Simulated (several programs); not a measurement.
**Many methods on one cell: GeOS (Janus 1T monolayer)**

GeOS as a Janus 1T monolayer, relaxed with r2SCAN in the unnamed code, was computed with several methods. The sheet's in-plane cell has a = 3.158 Å, b = 3.158 Å (γ = 120.0°), and its outermost atoms lie 2.32 Å apart along the normal. Ge is surrounded by 3 O at 2.04 Å and 3 S at 2.31 Å; O is surrounded by 3 Ge at 2.04 Å; S is surrounded by 3 Ge at 2.31 Å. Values at 0 K without nuclear motion; spin polarisation is off, and the phase may be a hypothetical one.

```
Ge O S
1.0
     3.15814    0.00000    0.00000
    -1.57907    2.73503    0.00000
     0.00000    0.00000   28.65269
Ge O S
1 1 1
Direct
  0.00000 0.00000 0.32002
  0.33333 0.66667 0.35167
  0.66667 0.33333 0.27063
```
The sheet repeats along a and b alone.

Gaps and times are for a single point on this cell. Times are rough, from shared hosts (Arm Neoverse V1; Arm Neoverse V2). Each method has its own mesh and cell size. PM6 (MOPAC), PM7 (MOPAC), GFN1-xTB (tblite), GFN2-xTB (tblite) treat a cluster of cells at its zone centre, which samples few k points: where these miss a band edge, the gap comes out too large for that reason alone. Gaps from k meshes are read at a limited set of points (mesh, symmetry points, PBE's band edges), so each method's own least gap may be somewhat smaller. xTB and the PM methods were fitted mostly to molecules, and can miss a solid's gap by electronvolts. Minimal bases can be far off for gaps. Times of the plane-wave ladder aren't listed, since it ran on unlike processors and cards. GLLB-SC's gap includes the derivative discontinuity. d marks a direct gap, i an indirect one (no mark: not told apart), a dash a value that wasn't computed or didn't pass its checks.

| method | kind | gap (eV) | atoms computed | processor time |
| --- | --- | --- | --- | --- |
| PM6 (MOPAC) | semi-empirical | 5.93 | cluster | – |
| GFN1-xTB (tblite) | tight binding | 1.69 | cluster | – |
| GFN2-xTB (tblite) | tight binding | 1.55 | cluster | – |
| light PBE (260 eV and a coarse mesh) | light plane-wave | 0.61 d | 3 | 3.4 s |
| PBE/single zeta (GPAW) | small basis | 0.88 d | 3 | – |
| PM7 (MOPAC) | semi-empirical | 4.66 | cluster | – |
| LDA | semilocal | 0.55 d | 3 | – |
| PBE | semilocal | 0.68 d | 3 | – |
| GLLB-SC (GPAW) | model potential | 1.51 | 3 | – |
| r2SCAN | semilocal | 1.05 d | 3 | – |
| PBE+SOC | semilocal | 0.64 d | 3 | – |
| LC-ωPBE | hybrid | 6.51 d | 3 | – |
| HSE06 | hybrid | 1.62 d | 3 | – |
| PBE0 | hybrid | 2.33 d | 3 | – |
| r2SCAN0 | hybrid | 2.59 d | 3 | – |
| HSE06+SOC | hybrid | 1.58 d | 3 | – |

Against HSE06 (1.62 eV) and with closed or daggered gaps left aside, the nearest gap at the points sampled is that of HSE06+SOC (-0.04 eV) and the farthest that of LC-ωPBE (+4.89 eV). HSE06 is only a yardstick of convenience, and nearness to it can be luck.

Only the rows marked +SOC include spin-orbit coupling.
